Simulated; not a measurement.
# SbP5: from a guess to a relaxed structure, part 3 of 3

Where does this trial cell of SbP5 go when cell and atoms are let free?

DFT PBE, scalar-relativistic, plane waves, PAW.

## (5) Changed: pseudopotentials.kind nc, pseudopotentials.accuracy standard, chi_scale 0.0, eigensolver.kind davidson

input.yaml reads:

```yaml
crystal:
  lattice:
    - [0.0, 3.7485758913, 3.7485758913]
    - [3.7485758913, 0.0, 3.7485758913]
    - [3.7485758913, 3.7485758913, 0.0]
  atoms:
    - { symbol: Sb, position: [0.5, 0.5, 0.5] }
    - { symbol: P, position: [0.25, 0.25, 0.25] }
    - { symbol: P, position: [0.863745575, 0.4087632749, 0.863745575] }
    - { symbol: P, position: [0.863745575, 0.863745575, 0.863745575] }
    - { symbol: P, position: [0.4087632749, 0.863745575, 0.863745575] }
    - { symbol: P, position: [0.863745575, 0.863745575, 0.4087632749] }
basis:
  ecutwfc: 420
kpoints:
  mp_grid: { grid: [10, 10, 10] }
hamiltonian:
  xc: pbe
  pseudopotentials: { kind: nc, accuracy: standard }
scf:
  occupations: { method: gaussian, width: 0.1 }
  initial_density: { chi_scale: 0.0 }
  eigensolver: { kind: davidson }
output:
  forces: true
  eigenvalues: true
  stress: true
```

Launch:

```sh
$ dft run input.yaml --threads 1 --pin off --max-ram 2560MiB --backend cpu --events-out ev --progress --plain --runs-dir out
```

The log of the run (excerpt; [...] marks lines left out):

```text
Warning: basis.ecutwfc = 420 eV is below the records' recommended 1088.45545 eV, and the density's cutoff is lower with it unless basis.ecutrho_ratio is high enough to keep the records' density cutoff: compare with a run at a higher cutoff
Warning: RAYON_NUM_THREADS=1 ignored (pool sized by the plan → 1); use --threads N
[...]
Pseudopotentials: kind: nc
Pseudopotential: Sb, nc, valence charge 15, recommended cutoff 1088.45545 eV (normal), Sb.nc.paw (PseudoDojo's, or run here from an input of PseudoDojo's; its table is named by hamiltonian.pseudopotentials.accuracy)
[...]
  atom   1  Sb     0.00000000    -0.00000000     0.00000000
  atom   2  P     -0.00000000     0.00000000    -0.00000000
  atom   3  P      0.02133956    -0.02133956     0.02133956
  atom   4  P     -0.02133956    -0.02133956    -0.02133956
  atom   5  P     -0.02133956     0.02133956     0.02133956
  atom   6  P      0.02133956     0.02133956    -0.02133956
[...]
--- Stress (GPa, compression-positive) ---
       -0.370720       0.000000       0.000000
       -0.000000      -0.370720      -0.000000
        0.000000      -0.000000      -0.370720
  P = ⅓ Tr σ = -0.3707 GPa (-3.707 kbar)
--- Band table (eV; the first three rows and the last of 47) ---
[... band rows left out ...]
[...]
```

Wall time 15 s (1 thread of Intel Xeon at 2.70GHz, shared host); peak memory 0.33 GiB.

```csv
run,ending,energy change,pressure (GPa),gap (eV),force (eV/Å),cycles,time
step 4,converged,-,0.0,0.00,0.00,-,81 s
variant,converged,not comparable,-0.4,0.00,0.04,7,15 s
```

After a change of potentials the difference of the totals has no physical meaning; the pressure goes from 0.0 to -0.4 GPa and the largest force goes from 0.00 to 0.04 eV/Å. The cutoff is far under what these potentials recommend, so these values carry a basis error that can be large.

## (6) Results

The summary covers parts 1 to 3. Changes of volume or cell count from the first structure of part 1.

| quantity | value |
| --- | --- |
| symmetry at the end (tolerance 0.05 Å) | space group F-43m (No. 216) |
| conventional cell | a = 7.497 Å, b = 7.497 Å, c = 7.497 Å, α = 90.00°, β = 90.00°, γ = 90.00° |
| volume | 17.56 Å³/atom |
| energy over the elements, black P | +0.79 eV/atom |
| gap on the mesh | none (metal) |

What this shows: The space group F-43m (No. 216) is kept, and the volume per atom grows by 34.4 % from the first guess. With a positive formation energy it can't be a ground state. No finished test with a distortion of lower symmetry is shown, so the end may be a saddle point. The runs treat Sb without spin-orbit coupling. Where forces pass 15 eV/Å atoms stand far too close, the PAW spheres overlap strongly and those numbers are rough.
